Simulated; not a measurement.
# Mg started on a Nb site and Mg started on a Nb site in perovskite KNbO3, 40 atoms, charge 0, part 2 of 2

PAW. Earlier steps stand in the parts before.

## 3. Single point with r²SCAN

Contents of in.yaml:

```yaml
crystal:
  lattice:
    - [7.972960, 0.000000, 0.000000]
    - [0.000000, 7.972960, 0.000000]
    - [0.000000, 0.000000, 7.972960]
  atoms:
    - { symbol: K, position: [0.007771, 0.007916, 0.002236] }
    - { symbol: K, position: [0.008143, 0.008189, 0.502525] }
    - { symbol: K, position: [0.006989, 0.494178, 0.001323] }
    - { symbol: K, position: [0.007049, 0.494028, 0.501576] }
    - { symbol: K, position: [0.494099, 0.007139, 0.001440] }
    - { symbol: K, position: [0.494002, 0.007035, 0.501480] }
    - { symbol: K, position: [0.493471, 0.493652, 0.000840] }
    - { symbol: K, position: [0.493545, 0.493624, 0.501050] }
    - { symbol: Mg, position: [0.249174, 0.249225, 0.250489] }
    - { symbol: Mg, position: [0.249072, 0.249066, 0.750363] }
    - { symbol: Nb, position: [0.255353, 0.748981, 0.250889] }
    - { symbol: Nb, position: [0.255196, 0.749075, 0.750897] }
    - { symbol: Nb, position: [0.748997, 0.255654, 0.250865] }
    - { symbol: Nb, position: [0.748958, 0.255445, 0.750856] }
    - { symbol: Nb, position: [0.754832, 0.755081, 0.262619] }
    - { symbol: Nb, position: [0.754720, 0.754873, 0.762545] }
    - { symbol: O, position: [0.250086, 0.250165, 0.000445] }
    - { symbol: O, position: [0.250173, 0.250234, 0.500412] }
    - { symbol: O, position: [0.248404, 0.748881, 0.999393] }
    - { symbol: O, position: [0.248685, 0.748737, 0.499244] }
    - { symbol: O, position: [0.748671, 0.248510, 0.999333] }
    - { symbol: O, position: [0.748757, 0.248648, 0.499292] }
    - { symbol: O, position: [0.747766, 0.747751, 0.998127] }
    - { symbol: O, position: [0.747415, 0.747439, 0.498176] }
    - { symbol: O, position: [0.991435, 0.249841, 0.252866] }
    - { symbol: O, position: [0.991445, 0.250153, 0.753133] }
    - { symbol: O, position: [0.997443, 0.750402, 0.248290] }
    - { symbol: O, position: [0.997384, 0.750094, 0.747950] }
    - { symbol: O, position: [0.506490, 0.245851, 0.246996] }
    - { symbol: O, position: [0.506512, 0.245667, 0.747184] }
    - { symbol: O, position: [0.500511, 0.747909, 0.247893] }
    - { symbol: O, position: [0.500662, 0.748103, 0.748080] }
    - { symbol: O, position: [0.250186, 0.991522, 0.252808] }
    - { symbol: O, position: [0.249821, 0.991496, 0.752861] }
    - { symbol: O, position: [0.245543, 0.506557, 0.247049] }
    - { symbol: O, position: [0.245874, 0.506542, 0.747445] }
    - { symbol: O, position: [0.750041, 0.997506, 0.248194] }
    - { symbol: O, position: [0.750341, 0.997444, 0.748017] }
    - { symbol: O, position: [0.748030, 0.500538, 0.247887] }
    - { symbol: O, position: [0.747929, 0.500558, 0.748028] }
  symmetry: { detect: false }
kpoints:
  mp_grid: { grid: [1, 1, 1], shift: [0.25, 0.25, 0.25] }
hamiltonian:
  xc: r2scan
scf:
  occupations: { method: fermi_dirac, width: 0.01 }
output:
  forces: true
  eigenvalues: true
  populations: true
  eigenstates: { kpoints: [[0.25, 0.25, 0.25]], e_range: [-6.0, 6.0], localisation: true }
```

Command:

```sh
> dft run in.yaml --threads 8 --pin off --max-ram 13300MiB --runs-dir r --events-out ev --progress --plain
```

Output:

```text
Pseudopotentials: kind: paw
Functional definition: r2SCAN
  parameter k0 = 0.174
  parameter k1 = 0.065
  parameter a1 = 4.9479
  exchange = r2scan_x(k0 = k0, k1 = k1, a1 = a1)
  correlation = r2scan_c
Crystal: 40 atoms, lattice volume = 506.826 Å³
Basis set: ecut = 500 eV, 12965 PW (Γ), exchange–correlation on 240×240×240 points (64 copies of the dense FFT grid, shifted against one another)
Bands: 197, of which v1, the nominal top of the filled ones, is band 157 counted from 1 (156 counted from 0)
Symmetry: 1 space group operations
k-points: 1
Non-local potential: K, projectors of the file, l = 0: 3, l = 1: 2, l = 2: 2
Non-local potential: Mg, projectors of the file, l = 0: 3, l = 1: 2, l = 2: 1
Non-local potential: Nb, projectors of the file, l = 0: 3, l = 1: 2, l = 2: 2, l = 3: 1
Non-local potential: O, projectors of the file, l = 0: 2, l = 1: 2, l = 2: 1
PAW form: soft (Blöchl's): semilocal exchange-correlation on the pseudo side does not see the compensation charge
PAW frozen core: K, regenerated for the run's functional (the file was generated under x = pbe(κ = 0.804, μ = 0.2195149727645171), c = pbe(β = 0.06672455060314922))
PAW frozen core: Mg, regenerated for the run's functional (the file was generated under x = pbe(κ = 0.804, μ = 0.2195149727645171), c = pbe(β = 0.06672455060314922))
PAW frozen core: Nb, regenerated for the run's functional (the file was generated under x = pbe(κ = 0.804, μ = 0.2195149727645171), c = pbe(β = 0.06672455060314922))
PAW frozen core: O, regenerated for the run's functional (the file was generated under x = pbe(κ = 0.804, μ = 0.2195149727645171), c = pbe(β = 0.06672455060314922))
PAW one-centre angular grid: K, 302 points (default); XC on 160 Gauss nodes
PAW one-centre angular grid: Mg, 302 points (default); XC on 224 Gauss nodes
PAW one-centre angular grid: Nb, 590 points (default); XC on 160 Gauss nodes
PAW one-centre angular grid: O, 302 points (default); XC on 160 Gauss nodes
Initial density: superposition of atomic densities (neutral atoms: chi_scale 0, normalization atom), corrected by the library's trained network
Initial wavefunctions: pseudopotential atomic-orbital guess
Functional: x = r2scan, c = r2scan; τ floored in thin density (d = 2e-4 eV/Å³)
SCF iter   1: F=—  HF=-57251.180858 eV  |F-HF|=—  |Δ(HF+E_count)|=         —  Δρ=2.32e-2  dr2=4.53e0  dr2_τ=1.79e0  ethr=1.77e-3  ⟨swp⟩=6.0  Hψ=782  notcnv=0  defer=3
preconditioner: auto → LDOS  [metal: Δε(μ)=0.020 eV  Ē_g=13.765 eV  σ=0.010 eV  W_gap=0.46  n_scr=146 (ndim 8)  ℏωp=25.2 eV  f_vac=0.013  D(μ)=79.13/eV (n_scr^D=1308)  β→1.0]
SCF iter   2: F=—  HF=-57251.578067 eV  |F-HF|=—  |Δ(HF+E_count)|=   3.97e-1  Δρ=1.85e-2  dr2=2.00e0  dr2_τ=3.56e-1  ethr=1.44e-3  ⟨swp⟩=3.0  Hψ=378  notcnv=0  defer=33
SCF iter   3: F=—  HF=-57251.195522 eV  |F-HF|=—  |Δ(HF+E_count)|=   3.83e-1  Δρ=4.37e-3  dr2=1.21e-1  dr2_τ=2.68e-2  ethr=6.36e-4  ⟨swp⟩=2.0  Hψ=313  notcnv=0  defer=33
SCF iter   4: F=—  HF=-57251.194412 eV  |F-HF|=—  |Δ(HF+E_count)|=   1.11e-3  Δρ=2.47e-3  dr2=4.99e-2  dr2_τ=2.39e-3  ethr=3.85e-5  ⟨swp⟩=2.0  Hψ=233  notcnv=0  defer=33
SCF iter   5: F=—  HF=-57251.192935 eV  |F-HF|=—  |Δ(HF+E_count)|=   1.48e-3  Δρ=1.81e-3  dr2=2.69e-2  dr2_τ=1.47e-3  ethr=1.59e-5  ⟨swp⟩=3.0  Hψ=318  notcnv=0  defer=33
SCF iter   6: F=—  HF=-57251.192288 eV  |F-HF|=—  |Δ(HF+E_count)|=   6.47e-4  Δρ=1.48e-3  dr2=1.60e-2  dr2_τ=2.44e-4  ethr=8.57e-6  ⟨swp⟩=2.0  Hψ=240  notcnv=0  defer=33
SCF iter   7: F=—  HF=-57251.191750 eV  |F-HF|=—  |Δ(HF+E_count)|=   5.38e-4  Δρ=1.19e-3  dr2=1.07e-2  dr2_τ=1.40e-4  ethr=5.09e-6  ⟨swp⟩=1.0  Hψ=164  notcnv=0  defer=33
SCF iter   8: F=—  HF=-57251.190915 eV  |F-HF|=—  |Δ(HF+E_count)|=   8.35e-4  Δρ=7.89e-4  dr2=4.23e-3  dr2_τ=9.05e-5  ethr=3.41e-6  ⟨swp⟩=2.0  Hψ=165  notcnv=0  defer=33
SCF iter   9: F=—  HF=-57251.190534 eV  |F-HF|=—  |Δ(HF+E_count)|=   3.81e-4  Δρ=4.41e-4  dr2=1.35e-3  dr2_τ=1.01e-4  ethr=1.35e-6  ⟨swp⟩=2.0  Hψ=248  notcnv=0  defer=33
SCF iter  10: F=—  HF=-57251.190416 eV  |F-HF|=—  |Δ(HF+E_count)|=   1.18e-4  Δρ=2.39e-4  dr2=3.96e-4  dr2_τ=1.32e-5  ethr=4.29e-7  ⟨swp⟩=2.0  Hψ=251  notcnv=0  defer=33
SCF iter  11: F=—  HF=-57251.190403 eV  |F-HF|=—  |Δ(HF+E_count)|=   1.26e-5  Δρ=1.88e-4  dr2=2.69e-4  dr2_τ=1.56e-5  ethr=1.26e-7  ⟨swp⟩=2.0  Hψ=308  notcnv=0  defer=33
SCF iter  12: F=—  HF=-57251.190379 eV  |F-HF|=—  |Δ(HF+E_count)|=   2.38e-5  Δρ=1.31e-4  dr2=1.09e-4  dr2_τ=2.79e-6  ethr=8.56e-8  ⟨swp⟩=2.0  Hψ=209  notcnv=0  defer=33
SCF iter  13: F=—  HF=-57251.190400 eV  |F-HF|=—  |Δ(HF+E_count)|=   2.04e-5  Δρ=9.23e-5  dr2=5.49e-5  dr2_τ=2.50e-6  ethr=3.46e-8  ⟨swp⟩=2.0  Hψ=168  notcnv=0  defer=33
SCF iter  14: F=—  HF=-57251.189840 eV  |F-HF|=—  |Δ(HF+E_count)|=   5.59e-4  Δρ=6.97e-5  dr2=3.65e-5  dr2_τ=7.21e-7  ethr=1.75e-8  ⟨swp⟩=1.0  Hψ=197  notcnv=0  defer=33
SCF iter  15: F=—  HF=-57251.189840 eV  |F-HF|=—  |Δ(HF+E_count)|=   1.17e-7  Δρ=6.00e-5  dr2=2.94e-5  dr2_τ=1.03e-6  ethr=1.16e-8  ⟨swp⟩=1.0  Hψ=164  notcnv=0  defer=33
SCF iter  16: F=—  HF=-57251.189839 eV  |F-HF|=—  |Δ(HF+E_count)|=   9.48e-7  Δρ=4.47e-5  dr2=1.61e-5  dr2_τ=2.61e-7  ethr=9.36e-9  ⟨swp⟩=2.0  Hψ=166  notcnv=0  defer=33
SCF iter  17: F=—  HF=-57251.189839 eV  |F-HF|=—  |Δ(HF+E_count)|=   6.00e-7  Δρ=3.88e-5  dr2=1.35e-5  dr2_τ=5.27e-7  ethr=5.12e-9  ⟨swp⟩=2.0  Hψ=166  notcnv=0  defer=33
SCF iter  18: F=—  HF=-57251.189839 eV  |F-HF|=—  |Δ(HF+E_count)|=   3.18e-7  Δρ=2.20e-5  dr2=4.13e-6  dr2_τ=8.69e-8  ethr=4.29e-9  ⟨swp⟩=2.0  Hψ=165  notcnv=0  defer=33
SCF iter  19: F=—  HF=-57251.189838 eV  |F-HF|=—  |Δ(HF+E_count)|=   1.18e-7  Δρ=1.24e-5  dr2=1.11e-6  dr2_τ=5.27e-8  ethr=1.32e-9  ⟨swp⟩=2.0  Hψ=170  notcnv=0  defer=33
SCF iter  20: F=—  HF=-57251.189838 eV  |F-HF|=—  |Δ(HF+E_count)|=   3.44e-8  Δρ=8.43e-6  dr2=5.79e-7  dr2_τ=1.05e-8  ethr=3.53e-10  ⟨swp⟩=2.0  Hψ=173  notcnv=0  defer=33
SCF iter  21: F=—  HF=-57251.189838 eV  |F-HF|=—  |Δ(HF+E_count)|=   1.10e-8  Δρ=6.05e-6  dr2=2.75e-7  dr2_τ=8.01e-9  ethr=1.84e-10  ⟨swp⟩=2.0  Hψ=165  notcnv=0  defer=33
SCF iter  22: F=—  HF=-57251.189838 eV  |F-HF|=—  |Δ(HF+E_count)|=   1.26e-8  Δρ=4.62e-6  dr2=1.62e-7  dr2_τ=4.13e-9  ethr=8.75e-11  ⟨swp⟩=2.0  Hψ=197  notcnv=0  defer=33
SCF iter  23: F=-57251.189838 eV  HF=-57251.189838 eV  |F-HF|=4.43e-8  |Δ(HF+E_count)|=   3.39e-9  Δρ=2.69e-6  dr2=5.32e-8  dr2_τ=2.51e-9  ethr=3.18e-11  ⟨swp⟩=14.0  Hψ=945  notcnv=0
SCF 1 converged in 23 iterations: F = -57251.189838 eV  dr2 = 5.32e-8
NSCF: frozen V_eff on 1 k-points
SCF converged after 23 iterations
Free energy (F): -57251.189838 eV
Harris-Foulkes:  -57251.189838 eV  (|F-HF|=4.43e-8)
Internal energy: -57251.163986 eV  (E = F + TS)
E sigma→0 (E₀):  -57251.176912 eV
Entropy (-TS):   -0.025852 eV (-0.646 meV/atom)
Fermi energy:    6.932777 eV
--- Per-component energies (eV) ---
  E_band       = -2478.324814
  E_kinetic    = 8788.527420
  E_local      = -20346.539021  (includes V_loc(G=0)·N_el)
  E_nonlocal   = 2111.663867
  E_hartree    = 6981.036797
  E_xc         = -3919.005683
  E_vxc        = -5543.962631  (∫ρ·V_xc dr)
  E_paw        = -29257.673524  (= ΣΔE_a)
  E_vpaw       = -1797.011773  (= ΣTr[D̂ρ^β])
  E_aug_tail   = 0.024282  (compensation charges beyond the density's cutoff)
  E_vtau       = 346.898424  (kinetic-family band-sum trace: ∫τ·v_τ [+ j·A + Jᵃ·Aᵃ] dr)
  E_ewald      = -21605.655061
  E_core_change = -3.543063  (= ΣΔE_core)
  E_smearing   = -0.025852  (= −TS)
  E_closure    = 0.000000  (closes the sum)
  Σ components = -57251.189838   (vs F -57251.189838, Δ=0.00e0)
--- Forces (eV/Å), atoms counted from 1 ---
  atom   1  K     -0.00037242    -0.00115041     0.00312970
  atom   2  K     -0.01049287    -0.00836516    -0.00886782
  atom   3  K     -0.00438959    -0.00374078     0.00165530
  atom   4  K     -0.00326588     0.00065994    -0.00677309
  atom   5  K     -0.00402785    -0.00623663    -0.00381496
  atom   6  K      0.00049169    -0.00097231    -0.00446112
  atom   7  K     -0.00172937    -0.00425514    -0.00101225
  atom   8  K     -0.00458543    -0.00375935    -0.00554576
  atom   9  Mg    -0.00392246    -0.00304424    -0.00065986
  atom  10  Mg     0.00550587     0.00862375     0.01741605
  atom  11  Nb     0.01513326     0.01553882     0.01256343
  atom  12  Nb     0.02590184     0.01119278     0.01731877
  atom  13  Nb     0.01177897     0.00650463     0.01433048
  atom  14  Nb     0.01336737     0.00837812     0.01871456
  atom  15  Nb     0.01465711     0.01406725     0.05438357
  atom  16  Nb     0.01009731     0.01721212     0.06009073
  atom  17  O     -0.00068016    -0.00247176    -0.00263561
  atom  18  O     -0.00151781    -0.00075794    -0.00022427
  atom  19  O      0.00237514     0.00304819    -0.02917936
  atom  20  O     -0.00086757     0.00421119     0.01165283
  atom  21  O      0.00596581     0.00268829    -0.01511748
  atom  22  O      0.00363719     0.00139746    -0.00414418
  atom  23  O      0.00788517     0.00637457    -0.05657267
  atom  24  O      0.01382271     0.01444997    -0.07481398
  atom  25  O      0.08669912    -0.00892285    -0.01116824
  atom  26  O      0.08108309    -0.01358760    -0.01758023
  atom  27  O     -0.02925693    -0.00236069     0.00430112
  atom  28  O     -0.00281535     0.00007448     0.00387269
  atom  29  O     -0.09130646     0.01488368     0.01398822
  atom  30  O     -0.09204381     0.01683809     0.00728123
  atom  31  O     -0.01217750     0.00196823    -0.00018897
  atom  32  O     -0.04953809     0.00205333     0.00063293
  atom  33  O     -0.01546184     0.08524963    -0.00752679
  atom  34  O     -0.00656478     0.07516264    -0.00900018
  atom  35  O      0.01921011    -0.09276418     0.00968560
  atom  36  O      0.01551515    -0.08643072    -0.00071574
  atom  37  O      0.00062232    -0.03115358     0.00591621
  atom  38  O     -0.00304403    -0.01575393     0.00250120
  atom  39  O      0.00288395    -0.00452193     0.00042586
  atom  40  O      0.00104016    -0.02069306     0.00037097
  max |Σ_I F_I| component: 3.87e-4 eV/Å
--- Band table (eV) ---
  k-point 0: bands = ["-66.8093", "-66.8078", "-49.3548", "-49.3514", "-49.1460", "-49.1417", "-49.1407", "-49.1391", "-31.9474", "-31.9459", "-31.9411", "-31.9396", "-31.9126", "-31.9085", "-24.8880", "-24.8266", "-24.8223", "-24.8213", "-24.8136", "-24.7718", "-24.6882", "-24.6851", "-24.6188", "-24.6153", "-24.6121", "-24.6101", "-24.5956", "-24.5944", "-24.5906", "-24.5900", "-24.5657", "-24.5627", "-21.1141", "-21.1013", "-21.0795", "-21.0665", "-21.0591", "-21.0545", "-21.0476", "-21.0435", "-11.0599", "-11.0460", "-10.9519", "-10.8980", "-10.7801", "-10.7327", "-10.6064", "-10.4539", "-10.4182", "-10.2533", "-10.2213", "-10.1149", "-10.1121", "-10.0392", "-10.0362", "-10.0137", "-9.9962", "-9.8502", "-9.7386", "-9.6071", "-9.4119", "-9.3740", "-9.3482", "-9.2460", "-4.0806", "-4.0572", "-3.9654", "-3.9628", "-3.9501", "-3.9193", "-3.9126", "-3.9033", "-3.8925", "-3.8875", "-3.8809", "-3.8643", "-3.8630", "-3.8625", "-3.8400", "-3.8394", "-3.8376", "-3.8197", "-3.8109", "-3.7871", "-3.7842", "-3.7728", "-3.7560", "-3.7323", "1.9511", "1.9913", "2.0524", "2.1398", "2.2342", "2.2939", "2.5640", "2.9351", "2.9960", "3.0085", "3.0883", "3.2003", "3.3464", "3.4259", "3.5290", "3.5772", "3.7424", "3.8512", "3.8643", "3.9001", "3.9352", "4.0851", "4.1219", "4.1689", "4.3062", "4.3810", "4.3831", "4.4016", "4.4577", "4.5249", "4.5813", "4.8010", "4.8265", "4.8315", "4.9742", "5.0794", "5.1889", "5.2824", "5.3090", "5.4331", "5.4598", "5.4869", "5.5785", "5.7203", "5.7528", "5.7724", "5.8442", "5.8650", "5.8798", "5.8809", "5.8979", "5.9773", "5.9999", "6.0250", "6.1026", "6.1131", "6.1606", "6.2295", "6.2477", "6.3942", "6.4500", "6.5291", "6.5767", "6.6634", "6.7110", "6.7115", "6.8487", "6.8802", "6.9252", "6.9401", "7.1280", "7.1595", "10.1773", "10.1817", "10.7664", "10.8268", "11.2853", "11.3392", "11.6333", "11.6401", "11.6611", "11.6690", "11.9799", "12.0286", "12.3089", "12.3169", "12.3532", "12.3885", "12.5366", "12.5563", "14.1231", "14.1736", "14.5855", "15.0053", "15.4795", "15.4845", "15.6590", "16.2497", "16.5513", "16.5727", "16.9351", "17.1467", "17.1726", "17.1751", "17.2669", "17.3842", "17.4292", "17.4614", "17.4712"]
--- Löwdin populations: 40 sites ---
  site symbol       q [e]
     0      K      8.1900
     1      K      8.1900
     2      K      8.1898
     3      K      8.1898
     4      K      8.1898
     5      K      8.1898
     6      K      8.1891
     7      K      8.1891
     8     Mg      8.3679
     9     Mg      8.3680
    10     Nb     11.4281
    11     Nb     11.4280
    12     Nb     11.4282
    13     Nb     11.4282
    14     Nb     11.4099
    15     Nb     11.4100
    16      O      6.8634
    17      O      6.8657
    18      O      6.6855
    19      O      6.6859
    20      O      6.6856
    21      O      6.6860
    22      O      6.7030
    23      O      6.7027
    24      O      6.7755
    25      O      6.7763
    26      O      6.6930
    27      O      6.6934
    28      O      6.7762
    29      O      6.7762
    30      O      6.6956
    31      O      6.6962
    32      O      6.7755
    33      O      6.7764
    34      O      6.7761
    35      O      6.7764
    36      O      6.6926
    37      O      6.6932
    38      O      6.6952
    39      O      6.6956
  spilling = 0.005010 (of n_electrons = 314.000000)
```

Run time: 8.1 s. Hardware: 8 threads of AMD EPYC 9R45, shared host; peak memory 1.8 GiB.

Levels at the Fermi energy are partly filled, so no gap is read here.

The largest force by r²SCAN is only 0.10 eV/Å (on O35), so the positions lie close to this level's own in this cell.

## 4. What came out

What follows sums up all 2 parts.

| level | time |
| --- | --- |
| PBEsol, relaxation | 31 s (8 CPU threads) |
| r²SCAN | 8.1 s (8 CPU threads) |

```
     quantity                              value
   relaxation  15 recorded steps, 0.55 eV gained
largest shift                        0.14 Å (K1)
```

No level run gives a gap: levels at the Fermi energy are partly filled. Relaxation gains 0.55 eV, with shifts up to 0.14 Å (K1).
